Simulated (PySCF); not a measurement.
# C₅H₁₄BP: a tour of settings

Which settings matter for C₅H₁₄BP (`C[C@H]1C[C@H]([BH2-][PH3+])C1`), and how do bad ones show?

The runs use PySCF 2.14.0, with density-fitted response routines of our own; the level of theory stands in each step. All values are computed, except where a source is named. Atoms count from 0, in the outputs and in this text.

## (1) The starting structure

21 atoms, charge 0, multiplicity 1; geometry from: GFN2-xTB.

Bonds of the start (Å): C0–C1 1.52, C1–C2 1.54, C2–C3 1.54, C3–B4 1.63, B4–P5 1.93, C3–C6 1.54, C6–C1 1.54, C0–H7 1.09, C0–H8 1.09, C0–H9 1.09, C1–H10 1.10, C2–H11 1.09, C2–H12 1.09, C3–H13 1.09, B4–H14 1.20, B4–H15 1.20, P5–H16 1.38, P5–H17 1.38, P5–H18 1.39, C6–H19 1.09, C6–H20 1.09.

## (2) NMR shieldings: HF/Sadlej pVTZ

The job: settings as JSON, then the geometry in Å.

```
{"job": {"kind": "nmr", "xc": "HF", "basis": "Sadlej pVTZ", "pop": false, "scf": {"diis": false, "max_cycle": 93}}, "charge": 0, "multiplicity": 1}
C     -2.485047     0.506222     0.749440
C     -1.027466     0.216574     0.440208
C     -0.721258    -1.003751    -0.441367
C      0.255835    -0.142008    -1.268707
B      1.834831    -0.407310    -0.989757
P      2.155900    -0.316245     0.907687
C     -0.333791     1.115186    -0.595081
H     -2.584038     1.454941     1.274645
H     -3.063396     0.562379    -0.170527
H     -2.907675    -0.279677     1.373523
H     -0.462302     0.180084     1.382239
H     -0.286661    -1.868579     0.065520
H     -1.593248    -1.334041    -1.004865
H      0.056966    -0.184719    -2.341757
H      2.556097     0.442474    -1.424262
H      2.204860    -1.509897    -1.270566
H      1.961917     0.832767     1.654799
H      1.609820    -1.212742     1.809749
H      3.476699    -0.517371     1.273471
H      0.391472     1.833268    -0.204590
H     -1.048435     1.649388    -1.220271
```

Method: HF/Sadlej pVTZ.

Command:

```console
OMP_NUM_THREADS=1 python probes_run.py task.json out
```

One launch serves the whole session: the jobs run in the order shown.

Log:

```text
KeyError: 'Element b (Z=5) not found in basis Sadlej pVTZ version 1'
```

Run time: 0.02 s. Hardware: 1 thread of Arm Neoverse V1, shared host.

Diagnosis: The basis Sadlej pVTZ has no functions for an element of the molecule, so the input was refused before any integral. The remedy is to choose a basis that covers all elements.

## (3) Excited states and response: PBE0/STO-3G

Settings changed since step 2:

```diff
@@ -1,4 +1,4 @@
-{"job": {"kind": "nmr", "xc": "HF", "basis": "Sadlej pVTZ", "pop": false, "scf": {"diis": false, "max_cycle": 93}}, "charge": 0, "multiplicity": 1}
+{"job": {"kind": "uv", "xc": "PBE0", "basis": "STO-3G", "nstates": 25, "ntriplets": 2, "tda": false, "scf": {"max_cycle": 52}}, "charge": 0, "multiplicity": 1}
 C     -2.485047     0.506222     0.749440
-C     -1.027466     0.216574     0.440208
+C     -1.756256     0.361398     0.594824
 C     -0.721258    -1.003751    -0.441367
```

With the program's defaults for keys left out, this is: TDDFT PBE0/STO-3G, vertical, gas phase, core orbitals frozen in the response.

Log:

```text
final grid: 154384 points
cycle   1  E = -556.1485822548  dE =  2.753e+00  |g| = 4.660e-01  |ddm| = 5.859e+00
cycle   2  E = -556.1751989953  dE = -2.662e-02  |g| = 3.978e-01  |ddm| = 1.610e+00
cycle   3  E = -556.2222676420  dE = -4.707e-02  |g| = 2.072e-01  |ddm| = 1.025e+00
cycle   4  E = -556.2362367285  dE = -1.397e-02  |g| = 5.927e-02  |ddm| = 4.395e-01
cycle   5  E = -556.2375352826  dE = -1.299e-03  |g| = 1.194e-02  |ddm| = 1.222e-01
cycle   6  E = -556.2375986883  dE = -6.341e-05  |g| = 1.831e-03  |ddm| = 2.599e-02
cycle   7  E = -556.2375998759  dE = -1.188e-06  |g| = 3.867e-04  |ddm| = 3.691e-03
cycle   8  E = -556.2375999236  dE = -4.763e-08  |g| = 6.375e-05  |ddm| = 6.285e-04
cycle   9  E = -556.2375999251  dE = -1.576e-09  |g| = 1.746e-05  |ddm| = 1.440e-04
cycle  10  E = -556.2375999252  dE = -1.082e-10  |g| = 6.479e-06  |ddm| = 4.577e-05
converged SCF energy = -556.2375999252

Static polarisability (au): isotropic 58.868, principal 46.559 51.420 78.625

Singlet excitations
state   eV       nm        f      main configurations
  1   4.2546    291.4   0.00181   H->L+1 0.63, H-1->L 0.37
  2   5.2098    238.0   0.04841   H->L 0.52, H-1->L+1 0.38
  3   5.3415    232.1   0.05459   H-1->L 0.51, H->L+1 0.30, H->L+2 0.16
  4   6.0743    204.1   0.04895   H->L+2 0.78, H-1->L 0.11
  5   6.8358    181.4   0.05105   H-1->L+2 0.90
  6   7.3390    168.9   0.00156   H->L+4 0.94
  7   7.4202    167.1   0.00172   H->L+3 0.99
  8   7.7673    159.6   0.48150   H-1->L+1 0.28, H->L 0.26, H-3->L 0.20
  9   7.8199    158.5   0.00096   H-2->L 0.99
 10   7.9070    156.8   0.00007   H-1->L+3 1.00
 11   8.0818    153.4   0.00930   H-1->L+4 0.37, H-2->L+1 0.30, H-3->L 0.27
 12   8.1693    151.8   0.04401   H-2->L+1 0.65, H-1->L+4 0.23
 13   8.2896    149.6   0.46650   H-3->L 0.43, H-1->L+1 0.21, H-1->L+4 0.17
 14   8.4815    146.2   0.01680   H-3->L+1 0.96
 15   8.7087    142.4   0.00052   H->L+5 0.99
 16   9.2669    133.8   0.00105   H-1->L+5 0.96
 17   9.4037    131.8   0.04191   H-2->L+2 0.95
 18   9.4379    131.4   0.00042   H-4->L 0.91
 19   9.6278    128.8   0.01954   H-3->L+2 0.96
 20   9.7739    126.9   0.01302   H-5->L 0.80, H-4->L+1 0.15
 21   9.8984    125.3   0.01307   H-4->L+1 0.80, H-5->L 0.15
 22  10.1059    122.7   0.00626   H-5->L+1 0.94
 23  10.4432    118.7   0.00941   H-6->L 0.80, H-2->L+3 0.08
 24  10.4793    118.3   0.00777   H-2->L+3 0.90
 25  10.5548    117.5   0.01057   H-2->L+4 0.83

Triplet excitations (Tamm-Dancoff, eV): 2.3544 3.0803
```

Run time: 11 s. Hardware: 1 thread of Arm Neoverse V1, shared host; peak memory 0.47 GiB.

It converged, yet the result is unsound: one atom of the first bond was moved so that the bond is 0.5 times as long; the basis STO-3G is minimal.

## (4) J couplings: wB97X-D/IGLO-II

Settings changed since step 3:

```diff
@@ -1,4 +1,4 @@
-{"job": {"kind": "uv", "xc": "PBE0", "basis": "STO-3G", "nstates": 25, "ntriplets": 2, "tda": false, "scf": {"max_cycle": 52}}, "charge": 0, "multiplicity": 1}
+{"job": {"kind": "j", "xc": "wB97X-D", "basis": "IGLO-II"}, "charge": 0, "multiplicity": 1}
 C     -2.485047     0.506222     0.749440
-C     -1.756256     0.361398     0.594824
+C     -1.027466     0.216574     0.440208
 C     -0.721258    -1.003751    -0.441367
```

Level: wB97X-D/IGLO-II indirect spin-spin coupling, non-relativistic, gas phase.

Log:

```text
coarse grid: 16824 points
cycle   1  E = -565.0171944621  dE =  1.040e+00  |g| = 4.323e-01  |ddm| = 3.311e+00
cycle   2  E = -565.0506857451  dE = -3.349e-02  |g| = 2.943e-01  |ddm| = 7.538e-01
cycle   3  E = -565.0733578336  dE = -2.267e-02  |g| = 5.174e-02  |ddm| = 3.194e-01
cycle   4  E = -565.0739733532  dE = -6.155e-04  |g| = 2.172e-02  |ddm| = 6.034e-02
cycle   5  E = -565.0740869123  dE = -1.136e-04  |g| = 3.132e-03  |ddm| = 2.267e-02
cycle   6  E = -565.0740903739  dE = -3.462e-06  |g| = 9.615e-04  |ddm| = 5.741e-03
final grid: 154384 points
cycle   7  E = -565.0756027889  dE = -4.074e-04  |g| = 6.368e-03  |ddm| = 5.054e-02
cycle   8  E = -565.0756088114  dE = -6.023e-06  |g| = 4.168e-03  |ddm| = 8.996e-03
cycle   9  E = -565.0756127239  dE = -3.913e-06  |g| = 8.595e-04  |ddm| = 3.679e-03
cycle  10  E = -565.0756129391  dE = -2.152e-07  |g| = 2.553e-04  |ddm| = 1.328e-03
cycle  11  E = -565.0756129577  dE = -1.857e-08  |g| = 7.209e-05  |ddm| = 3.299e-04
cycle  12  E = -565.0756129597  dE = -2.036e-09  |g| = 1.766e-05  |ddm| = 1.755e-04
cycle  13  E = -565.0756129599  dE = -1.521e-10  |g| = 5.596e-06  |ddm| = 5.998e-05
converged SCF energy = -565.0756129599

Indirect spin-spin couplings (Hz)
  i      j    bonds     total        FC       PSO       DSO        SD
  0 C    1 C    1     32.666    32.912    -0.471     0.224         -
  0 C    2 C    2     -0.968    -0.791    -0.185     0.008         -
  0 C    3 C    3      4.978     5.024     0.009    -0.055         -
  0 C    5 P    5     -0.337    -0.319     0.048    -0.048    -0.018
  0 C    6 C    2     -0.986    -0.804    -0.190     0.008         -
  0 C    7 H    1    109.386   107.720     0.979     0.687         -
  0 C    8 H    1    114.072   112.478     0.870     0.724         -
  0 C    9 H    1    110.345   108.682     0.976     0.688         -
  0 C   10 H    2     -2.430    -2.399     0.043    -0.075         -
  0 C   11 H    3      1.741     1.785     0.186    -0.230         -
  0 C   12 H    3      6.918     6.893    -0.104     0.129         -
  0 C   13 H    4      0.570     0.616     0.185    -0.231         -
  0 C   16 H    6      0.217     0.213     0.046    -0.042         -
  0 C   17 H    6      0.230     0.226     0.047    -0.044         -
  0 C   18 H    6      0.359     0.417     0.203    -0.262         -
  0 C   19 H    3      1.762     1.806     0.185    -0.230         -
  0 C   20 H    3      6.923     6.899    -0.105     0.129         -
  1 C    2 C    1     25.564    24.561     0.741     0.263         -
  1 C    3 C    2     -7.372    -7.280    -0.173     0.081         -
  1 C    4 B    3      0.509     0.497     0.029    -0.005    -0.012
  1 C    5 P    4      0.197     0.265    -0.050     0.071    -0.089
  1 C    6 C    1     25.983    24.988     0.732     0.263         -
  1 C    7 H    2     -4.187    -4.176     0.040    -0.051         -
  1 C    8 H    2     -4.201    -4.231     0.067    -0.036         -
  1 C    9 H    2     -4.323    -4.315     0.043    -0.051         -
  1 C   10 H    1    109.832   108.078     0.488     1.267         -
  1 C   11 H    2     -3.329    -3.504     0.232    -0.057         -
  1 C   12 H    2     -3.864    -4.118     0.287    -0.033         -
  1 C   13 H    3      6.618     6.742     0.227    -0.351         -
  1 C   14 H    4     -0.383    -0.374     0.176    -0.185         -
  1 C   15 H    4     -0.384    -0.375     0.175    -0.184         -
  1 C   16 H    5      1.111     1.092    -0.194     0.213         -
  1 C   17 H    5      1.157     1.140    -0.190     0.207         -
  1 C   18 H    5      1.967     2.067     0.229    -0.329         -
  1 C   19 H    2     -3.273    -3.450     0.234    -0.057         -
  1 C   20 H    2     -3.826    -4.079     0.285    -0.032         -
  2 C    3 C    1     23.952    22.776     0.926     0.250         -
  2 C    4 B    2     -1.841    -1.707    -0.134     0.041    -0.041
  2 C    5 P    3     10.127    10.252    -0.105     0.045    -0.065
  2 C    6 C    2     -7.103    -6.951    -0.213     0.061         -
  2 C    7 H    3     10.052    10.111     0.331    -0.390         -
  2 C    8 H    3      2.447     2.427    -0.051     0.071         -
  2 C    9 H    3      2.700     2.726    -0.045     0.019         -
  2 C   10 H    2     -3.223    -3.415     0.189     0.003         -
  2 C   11 H    1    116.046   114.505     0.511     1.031         -
  2 C   12 H    1    119.399   117.929     0.467     1.002         -
  2 C   13 H    2     -3.974    -4.135     0.243    -0.081         -
  2 C   14 H    3      8.046     8.079     0.230    -0.263         -
  2 C   15 H    3      2.662     2.651    -0.066     0.078         -
  2 C   16 H    4     -0.151    -0.108     0.093    -0.136         -
  2 C   18 H    4     -0.256    -0.157     0.241    -0.340         -
  2 C   19 H    3      8.082     8.213     0.277    -0.408         -
  2 C   20 H    3      0.655     0.746     0.100    -0.191         -
  3 C    4 B    1     45.187    45.128    -0.735     0.299     0.495
  3 C    5 P    2     -5.597    -4.925    -0.457     0.060    -0.275
  3 C    6 C    1     23.959    22.791     0.918     0.250         -
  3 C    7 H    4     -0.396    -0.383     0.284    -0.297         -
  3 C    8 H    4     -0.392    -0.374     0.065    -0.084         -
  3 C    9 H    4     -0.390    -0.377     0.282    -0.295         -
  3 C   10 H    3      0.502     0.517     0.084    -0.099         -
  3 C   11 H    2     -2.023    -2.292     0.341    -0.072         -
  3 C   12 H    2     -3.802    -4.013     0.290    -0.079         -
  3 C   13 H    1    117.178   115.603     0.511     1.064         -
  3 C   14 H    2     -3.854    -3.873    -0.106     0.124         -
  3 C   15 H    2     -3.753    -3.771    -0.104     0.122         -
  3 C   16 H    3     -0.176    -0.139     0.059    -0.097         -
  3 C   17 H    3     -0.179    -0.141     0.061    -0.099         -
  3 C   18 H    3      8.181     8.317     0.245    -0.381         -
  3 C   19 H    2     -2.028    -2.298     0.340    -0.070         -
  3 C   20 H    2     -3.851    -4.061     0.290    -0.080         -
  4 B    5 P    1     22.108    26.214    -5.299     0.223     0.970
  4 B    6 C    2     -1.864    -1.729    -0.135     0.041    -0.041
  4 B    8 H    5      0.224     0.226     0.249    -0.259     0.008
  4 B   10 H    4     -0.233    -0.203    -0.041     0.020    -0.009
  4 B   11 H    3      5.804     5.794    -0.228     0.251    -0.012
  4 B   12 H    3      4.929     4.945     0.340    -0.367     0.011
  4 B   13 H    2     -0.583    -0.654    -0.017    -0.013     0.101
  4 B   14 H    1     90.815    90.219    -0.709     1.033     0.271
  4 B   15 H    1     91.024    90.433    -0.709     1.033     0.267
  4 B   16 H    2      0.077     0.268     0.358    -0.544    -0.005
  4 B   17 H    2      0.107     0.299     0.355    -0.542    -0.005
  4 B   18 H    2      1.452     1.644     0.226    -0.405    -0.013
  4 B   19 H    3      5.816     5.805    -0.230     0.254    -0.012
  4 B   20 H    3      4.915     4.932     0.340    -0.367     0.011
  5 P    6 C    3     10.858    10.989    -0.112     0.046    -0.066
  5 P    7 H    6      0.267     0.294     0.171    -0.155    -0.043
  5 P    8 H    6      1.817     1.855     0.309    -0.312    -0.036
  5 P    9 H    6      0.240     0.268     0.175    -0.159    -0.044
  5 P   10 H    5      3.296     3.171    -0.206     0.643    -0.312
  5 P   11 H    4     -0.410    -0.109    -0.495     0.356    -0.161
  5 P   12 H    4     -0.950    -0.865     0.392    -0.437    -0.040
  5 P   13 H    3     49.954    49.758     0.501    -0.487     0.182
  5 P   14 H    2      3.708     4.161    -0.877     0.030     0.393
  5 P   15 H    2      3.395     3.846    -0.874     0.031     0.392
  5 P   16 H    1    288.183   285.016     2.974     0.438    -0.244
  5 P   17 H    1    286.929   283.666     2.985     0.436    -0.159
  5 P   18 H    1    285.576   282.237     3.232     0.363    -0.255
  5 P   19 H    4     -0.180     0.129    -0.509     0.365    -0.165
  5 P   20 H    4     -0.759    -0.672     0.390    -0.437    -0.040
  6 C    7 H    3      2.450     2.479    -0.040     0.011         -
  6 C    8 H    3      2.693     2.672    -0.060     0.081         -
  6 C    9 H    3     10.093    10.153     0.330    -0.390         -
  6 C   10 H    2     -3.142    -3.337     0.192     0.002         -
  6 C   11 H    3      8.076     8.207     0.277    -0.408         -
  6 C   12 H    3      0.655     0.746     0.099    -0.191         -
  6 C   13 H    2     -4.034    -4.196     0.244    -0.082         -
  6 C   14 H    3      2.629     2.618    -0.066     0.078         -
  6 C   15 H    3      8.052     8.085     0.230    -0.263         -
  6 C   18 H    4     -0.183    -0.084     0.240    -0.339         -
  6 C   19 H    1    116.237   114.694     0.510     1.033         -
  6 C   20 H    1    119.099   117.632     0.464     1.003         -
  7 H    8 H    2    -11.781   -11.746     2.416    -2.451         -
  7 H    9 H    2    -12.130   -12.106     2.530    -2.554         -
  7 H   10 H    3      3.282     3.328     0.034    -0.080         -
  7 H   11 H    4     -0.203    -0.100     1.414    -1.516         -
  7 H   13 H    5     -0.169    -0.074     1.081    -1.176         -
  7 H   18 H    7     -0.207    -0.014     0.662    -0.855         -
  7 H   19 H    4     -0.296    -0.244     0.024    -0.077         -
  7 H   20 H    4     -0.376    -0.331    -0.308     0.263         -
  8 H    9 H    2    -11.624   -11.590     2.421    -2.456         -
  8 H   10 H    3     10.528    10.672     2.427    -2.571         -
  8 H   11 H    4     -0.243    -0.143     1.124    -1.224         -
  8 H   13 H    5     -0.164    -0.116     0.044    -0.093         -
  8 H   18 H    7      0.190     0.388     0.876    -1.074         -
  8 H   19 H    4     -0.242    -0.144     1.101    -1.199         -
  9 H   10 H    3      3.035     3.086     0.077    -0.127         -
  9 H   11 H    4     -0.297    -0.245     0.014    -0.066         -
  9 H   12 H    4     -0.372    -0.332    -0.359     0.319         -
  9 H   13 H    5     -0.172    -0.078     1.068    -1.162         -
  9 H   18 H    7     -0.211    -0.018     0.669    -0.862         -
  9 H   19 H    4     -0.203    -0.101     1.426    -1.529         -
 10 H   11 H    3      7.493     7.421    -0.563     0.635         -
 10 H   12 H    3      6.980     7.097     2.126    -2.243         -
 10 H   13 H    4     -1.430    -1.256     1.924    -2.098         -
 10 H   16 H    6      0.627     0.243    -2.018     2.401         -
 10 H   17 H    6      0.712     0.333    -2.003     2.382         -
 10 H   18 H    6      0.830     1.324     0.800    -1.294         -
 10 H   19 H    3      7.427     7.355    -0.555     0.626         -
 10 H   20 H    3      6.961     7.078     2.127    -2.244         -
 11 H   12 H    2    -11.187   -11.274     1.964    -1.877         -
 11 H   13 H    3      2.841     2.949     1.595    -1.703         -
 11 H   14 H    4      0.193     0.288     0.966    -1.061         -
 11 H   17 H    5      0.316    -0.035    -1.787     2.138         -
 11 H   18 H    5     -0.378     0.003     0.631    -1.012         -
 11 H   19 H    4      1.631     1.796     1.417    -1.583         -
 11 H   20 H    4     -0.978    -0.792     1.962    -2.148         -
 12 H   13 H    3      8.730     8.708    -0.418     0.440         -
 12 H   14 H    4      0.591     0.670     1.238    -1.317         -
 12 H   15 H    4     -0.255    -0.204     0.587    -0.638         -
 12 H   18 H    5     -0.334    -0.058     1.179    -1.456         -
 12 H   19 H    4     -0.977    -0.791     1.961    -2.147         -
 12 H   20 H    4     -0.472    -0.357     0.063    -0.178         -
 13 H   14 H    3      2.943     2.937     0.131    -0.125         -
 13 H   15 H    3      2.841     2.837     0.145    -0.141         -
 13 H   16 H    4     -0.678    -0.477     1.196    -1.398         -
 13 H   17 H    4     -0.664    -0.461     1.198    -1.401         -
 13 H   18 H    4      1.413     1.692     1.215    -1.494         -
 13 H   19 H    3      2.825     2.933     1.594    -1.701         -
 13 H   20 H    3      8.724     8.703    -0.412     0.434         -
 14 H   15 H    2    -10.990   -11.076     0.983    -0.897         -
 14 H   16 H    3      0.669     0.914     0.413    -0.658         -
 14 H   17 H    3     21.028    21.701     1.789    -2.463         -
 14 H   18 H    3      1.570     1.737     0.205    -0.372         -
 14 H   20 H    4     -0.258    -0.207     0.582    -0.633         -
 15 H   16 H    3     21.053    21.728     1.791    -2.465         -
 15 H   17 H    3      0.802     1.042     0.396    -0.635         -
 15 H   18 H    3      1.397     1.567     0.217    -0.387         -
 15 H   19 H    4      0.210     0.305     0.966    -1.061         -
 15 H   20 H    4      0.602     0.682     1.241    -1.321         -
 16 H   17 H    2     -5.320    -4.900     1.015    -1.435         -
 16 H   18 H    2     -8.385    -7.978     1.041    -1.447         -
 16 H   19 H    5      0.377     0.015    -1.829     2.191         -
 17 H   18 H    2     -8.637    -8.234     1.036    -1.439         -
 18 H   19 H    5     -0.356     0.026     0.620    -1.002         -
 18 H   20 H    5     -0.320    -0.044     1.177    -1.454         -
 19 H   20 H    2    -11.181   -11.268     1.959    -1.871         -
```

Run time: 1.8 min. Hardware: 1 thread of Arm Neoverse V1, shared host; peak memory 1.2 GiB.

A choice of the couplings up to four bonds, sorted by the number of bonds, with means over like pairs; isotopes 11B, 13C, 1H, 31P:

```tsv
pair	bonds	J (Hz)	Fermi contact (Hz)	dihedral (°)
P5–H16	1	286.9	283.6	–
C2–H12	1	119.2	117.8	–
C3–H13	1	117.2	115.6	–
C2–H11	1	116.1	114.6	–
C0–H7	1	111.3	109.6	–
C1–H10	1	109.8	108.1	–
B4–H14	1	90.9	90.3	–
C3–B4	1	45.2	45.1	–
C0–C1	1	32.7	32.9	–
H7–H8	2	-11.8	-11.8	–
H11–H12	2	-11.2	-11.3	–
H14–H15	2	-11.0	-11.1	–
H16–H17	2	-7.4	-7.0	–
C1–C3	2	-7.4	-7.3	–
C2–C6	2	-7.1	-7.0	–
C3–P5	2	-5.6	-4.9	–
C1–H7	2	-4.2	-4.2	–
C2–H13	2	-4.0	-4.2	–
P5–H13	3	50.0	49.8	180
C2–P5	3	10.5	10.6	-51
H12–H13	3	8.7	8.7	-14
C2–H19	3	8.1	8.2	–
C2–H14	3	8.0	8.1	-165
H14–H16	3	7.8	8.1	–
H10–H11	3	7.5	7.4	19
H10–H12	3	7.0	7.1	145
C0–H12	3	6.9	6.9	19
H11–H19	4	1.6	1.8	–
H10–H13	4	-1.4	-1.3	–
```

The spin-dipole term was solved for some atoms only; pairs without it lack that part.

Quadrupole couplings from the field gradients of the same density:

```tsv
atom	isotope	eQq/h (MHz)	η
B4	11B	2.319	0.02
```

[end of part 1 of 2]
